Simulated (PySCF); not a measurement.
# CH4BF2GaO (SMILES FCO[BH][GaH][F]): levels of theory compared

We compute a comparison of 6 runs (HF/STO-3G, HF/def2-SVP, r2SCAN/3-21G, PBE/pcseg-1, B3LYP/6-31G*, PBE0/def2-SVP) of CH4BF2GaO. 

The results are computed with PySCF 2.14.0.

**1. The system as given**

CH4BF2GaO: 10 atoms, total charge 0, spin state singlet. As SMILES, `FCO[BH][GaH][F]`. The shape comes from GFN2-xTB, which is rough for such elements, and wasn't checked as a minimum. This is one conformer, not always the lowest.

Bond lengths: F1–C2 1.397 Å, C2–O3 1.365 Å, O3–B4 1.331 Å, B4–Ga5 2.118 Å, Ga5–F6 1.792 Å, C2–H7 1.098 Å, C2–H8 1.098 Å, B4–H9 1.172 Å, Ga5–H10 1.579 Å. Some angles: F1–C2–O3 111.5°, C2–O3–B4 126.5°, O3–B4–Ga5 114.1°, B4–Ga5–F6 105.5°, F1–C2–H7 105.8°, F1–C2–H8 106.1°, O3–C2–H7 111.3°, O3–C2–H8 110.0°, O3–B4–H9 113.3°, Ga5–B4–H9 132.4°.

**2. Energy and gradient at HF/STO-3G (run 1)**

Contents of job.py:

```python
# FCO[BH][GaH][F]
from pyscf import gto, scf

mol = gto.Mole()
mol.atom = '''
F       -1.376120       0.036250       0.376330
C       -0.492510      -0.770330       1.098400
O        0.530000      -1.220520       0.314060
B        1.012740      -0.626690      -0.775090
Ga       0.103580       1.233250      -1.221780
F        0.440340       2.281450       0.191740
H       -0.119880      -0.144350       1.919900
H       -1.085360      -1.618810       1.465650
H        1.914490      -1.200870      -1.256010
H       -0.927280       2.030610      -2.113200
'''
mol.verbose = 3
mol.max_memory = 1860
mol.basis = 'sto-3g'
mol.spin = 0
mol.charge = 0
mol.build()

mf = scf.RHF(mol)
mf.conv_tol = 1e-10
mf.kernel()
if not mf.converged:
    mf = mf.newton().run(mf.mo_coeff, mf.mo_occ)

etot = mf.e_tot
print(f'total energy: {etot:.8f} hartree')
grad = mf.nuc_grad_method().kernel()
mf.analyze()
```

Command:

```
$ OMP_NUM_THREADS=1 python job.py
```

The log of the run:

```text
converged SCF energy = -2234.94064486598
[... 14 lines left out ...]
MO #5   energy= -41.8972215088619  occ= 2
[... 5 lines left out ...]
MO #11  energy= -5.76938111257992  occ= 2
[... 5 lines left out ...]
MO #17  energy= -1.35785883484621  occ= 2
[... 5 lines left out ...]
MO #23  energy= -0.521908669504548 occ= 2
[... 5 lines left out ...]
MO #29  energy= -0.380114527989022 occ= 2
[... 5 lines left out ...]
MO #35  energy= -0.283484598815948 occ= 2
[... 5 lines left out ...]
MO #41  energy= 0.520284268778069  occ= 0
[... 5 lines left out ...]
MO #47  energy= 0.906647785110328  occ= 0
[... 11 lines left out ...]
Dipole moment(X, Y, Z, Debye): -0.65814, -1.62422,  0.83815
```

Run time: 3.6 s. Hardware: 1 thread of Intel Xeon Platinum 8488C (Sapphire Rapids), shared host; peak memory 0.12 GiB.

**3. Energy and forces at HF/def2-SVP (run 2)**

Contents of job.py:

```python
from pyscf import gto

molecule = gto.M(
    atom='''
F     -2.600490     0.068503     0.711161
C     -0.930709    -1.455713     2.075675
O      1.001555    -2.306449     0.593487
B      1.913801    -1.184272    -1.464708
Ga     0.195738     2.330505    -2.308830
F      0.832122     4.311316     0.362336
H     -0.226540    -0.272782     3.628085
H     -2.051033    -3.059108     2.769677
H      3.617862    -2.269315    -2.373515
H     -1.752305     3.837297    -3.993369
''',
    unit='bohr',
    verbose=3,
    max_memory=1860,
    basis='def2-svp',
)

mf = molecule.RHF()
mf.conv_tol = 1e-10
mf.kernel()
if not mf.converged:
    mf = mf.newton().run(mf.mo_coeff, mf.mo_occ)

energy = mf.e_tot
print('E = %.10f Eh' % energy)
grad = mf.nuc_grad_method().kernel()
mf.analyze()
```

Command:

```
$ OMP_NUM_THREADS=1 python job.py
```

The log of the run:

```text
converged SCF energy = -2261.41212928991
[... 11 lines left out ...]
MO #2   energy= -48.1535126500834  occ= 2
[... 14 lines left out ...]
MO #17  energy= -1.42582483459241  occ= 2
[... 14 lines left out ...]
MO #32  energy= -0.562031022302304 occ= 2
[... 14 lines left out ...]
MO #47  energy= 0.328453454514955  occ= 0
[... 14 lines left out ...]
MO #62  energy= 0.779994119603055  occ= 0
[... 14 lines left out ...]
MO #77  energy= 1.58705684070217   occ= 0
[... 14 lines left out ...]
MO #92  energy= 2.11629218771456   occ= 0
[... 14 lines left out ...]
MO #107 energy= 3.05866367633707   occ= 0
[... 14 lines left out ...]
MO #122 energy= 4.14096188796761   occ= 0
[... 11 lines left out ...]
Dipole moment(X, Y, Z, Debye): -0.04882, -3.10014, -0.23974
```

Wall time 17 s (1 thread of Intel Xeon Platinum 8488C (Sapphire Rapids), shared host); peak memory 0.33 GiB.

Run 3 isn't shown in full; the table further down has it.

**4. Energy and forces at PBE/pcseg-1 (run 4)**

Contents of geometry.xyz:

```xyz
10
CH4BF2GaO
F     -1.376120     0.036250     0.376330
C     -0.492510    -0.770330     1.098400
O      0.530000    -1.220520     0.314060
B      1.012740    -0.626690    -0.775090
Ga     0.103580     1.233250    -1.221780
F      0.440340     2.281450     0.191740
H     -0.119880    -0.144350     1.919900
H     -1.085360    -1.618810     1.465650
H      1.914490    -1.200870    -1.256010
H     -0.927280     2.030610    -2.113200
```

Contents of input.py:

```python
import pyscf.grad
from pyscf import gto, dft

mol = gto.M(
    atom='geometry.xyz',
    basis='pcseg-1',
    verbose=4,
    max_memory=1860,
)

calc0 = dft.RKS(mol, xc='pbe')
calc0.conv_tol = 1e-10
calc0.grids.level = 5
calc0.kernel()
if not calc0.converged:
    calc0 = calc0.newton().run(calc0.mo_coeff, calc0.mo_occ)

etot = calc0.e_tot
print('Final energy', etot)
grad = calc0.Gradients().kernel()
calc0.analyze()
```

Command:

```
$ OMP_NUM_THREADS=1 python input.py
```

The log of the run:

```text
PySCF version 2.14.0

[... 104 lines left out ...]
One-electron Energy =                -4037.315223084005993
[... 16 lines left out ...]
MO #12  energy= -3.60383194830489  occ= 2
[... 14 lines left out ...]
MO #27  energy= -0.434939766339808 occ= 2
[... 14 lines left out ...]
MO #42  energy= 0.0551397757554271 occ= 0
[... 14 lines left out ...]
MO #57  energy= 0.379232843342945  occ= 0
[... 14 lines left out ...]
MO #72  energy= 1.05796139545953   occ= 0
[... 14 lines left out ...]
MO #87  energy= 1.79866101654701   occ= 0
[... 14 lines left out ...]
MO #102 energy= 2.4188076631319    occ= 0
[... 14 lines left out ...]
MO #117 energy= 3.25117461562077   occ= 0
[... 130 lines left out ...]
Dipole moment(X, Y, Z, Debye): -0.32094, -2.96247,  0.44446
```

Wall time 68 s (1 thread of Intel Xeon Platinum 8488C (Sapphire Rapids), shared host); peak memory 1.2 GiB.

Run 5 isn't shown in full; the table further down has it.

**5. Energy and forces at PBE0/def2-SVP (run 6)**

Contents of input.py:

```python
import pyscf.grad
from pyscf import gto, dft

mol = gto.M(
    atom=[
    ('F', (-1.376120, 0.036250, 0.376330)),
    ('C', (-0.492510, -0.770330, 1.098400)),
    ('O', (0.530000, -1.220520, 0.314060)),
    ('B', (1.012740, -0.626690, -0.775090)),
    ('Ga', (0.103580, 1.233250, -1.221780)),
    ('F', (0.440340, 2.281450, 0.191740)),
    ('H', (-0.119880, -0.144350, 1.919900)),
    ('H', (-1.085360, -1.618810, 1.465650)),
    ('H', (1.914490, -1.200870, -1.256010)),
    ('H', (-0.927280, 2.030610, -2.113200)),
],
    verbose=3,
    basis='def2-svp',
    max_memory=1860,
    charge=0,
    spin=0,
)

calc0 = dft.RKS(mol, xc='pbe0')
calc0.conv_tol = 1e-10
calc0.grids.level = 5
calc0.kernel()
if not calc0.converged:
    calc0 = calc0.newton().run(calc0.mo_coeff, calc0.mo_occ)

energy = calc0.e_tot
print('Final energy', energy)
grad = calc0.Gradients().kernel()
calc0.analyze()
```

Command:

```
$ OMP_NUM_THREADS=1 python input.py
```

The log of the run:

```text
converged SCF energy = -2264.0657024617
[... 11 lines left out ...]
MO #2   energy= -46.0284668126387  occ= 2
[... 14 lines left out ...]
MO #17  energy= -1.09320130839551  occ= 2
[... 14 lines left out ...]
MO #32  energy= -0.374342074785046 occ= 2
[... 14 lines left out ...]
MO #47  energy= 0.190388680968801  occ= 0
[... 14 lines left out ...]
MO #62  energy= 0.588881512581488  occ= 0
[... 14 lines left out ...]
MO #77  energy= 1.32093589255579   occ= 0
[... 14 lines left out ...]
MO #92  energy= 1.8302896945505    occ= 0
[... 14 lines left out ...]
MO #107 energy= 2.72471031930018   occ= 0
[... 14 lines left out ...]
MO #122 energy= 3.73227868199952   occ= 0
[... 11 lines left out ...]
Dipole moment(X, Y, Z, Debye): -0.28885, -2.96625,  0.30753
```

Wall time 55 s (1 thread of Intel Xeon Platinum 8488C (Sapphire Rapids), shared host); peak memory 1.3 GiB.

**6. Overview of the runs**

```
run                               level  integration grid  Cartesian functions   energy (Eh)  dipole moment (D)  HOMO energy (eV)  LUMO energy (eV)  wall time
  1                           HF/STO-3G                 –                   no  -2234.940645               1.94             -6.68              5.81      3.6 s
  2                         HF/def2-SVP                 –                   no  -2261.412129               3.11            -10.46              1.78       17 s
  3                        r2SCAN/3-21G                 5                   no  -2253.619543               2.90             -6.00             -1.89       41 s
  4                         PBE/pcseg-1                 5                   no  -2264.254889               3.01             -6.21             -2.45       68 s
  5  B3LYP/6-31G* (Cartesian functions)                 5                  yes  -2264.950965               3.07             -7.04             -1.52       59 s
  6                       PBE0/def2-SVP                 5                   no  -2264.065702               3.00             -7.39             -1.45       55 s
```

**7. Results**

| quantity | value |
| --- | --- |
| run 6: total energy | -2264.06570 Eh |
| run 6: dipole moment | 3.00 D |
| run 6: HOMO energy | -7.39 eV |
| run 6: LUMO energy | -1.45 eV |
| run 6: HOMO–LUMO gap | 5.94 eV |
| run 6: largest force on an atom | 1.332 eV/Å |

The dipole moment (its size) runs from 1.94 D (HF/STO-3G) to 3.11 D (HF/def2-SVP). The HOMO–LUMO gap runs from 3.76 eV (PBE/pcseg-1) to 12.49 eV (HF/STO-3G). The two ends differ in method and basis. Totals of different functionals can't be ranked against each other. In run 1 the basis is minimal, so the values are rough. All runs together took 4.1 min, the longest 68 s.
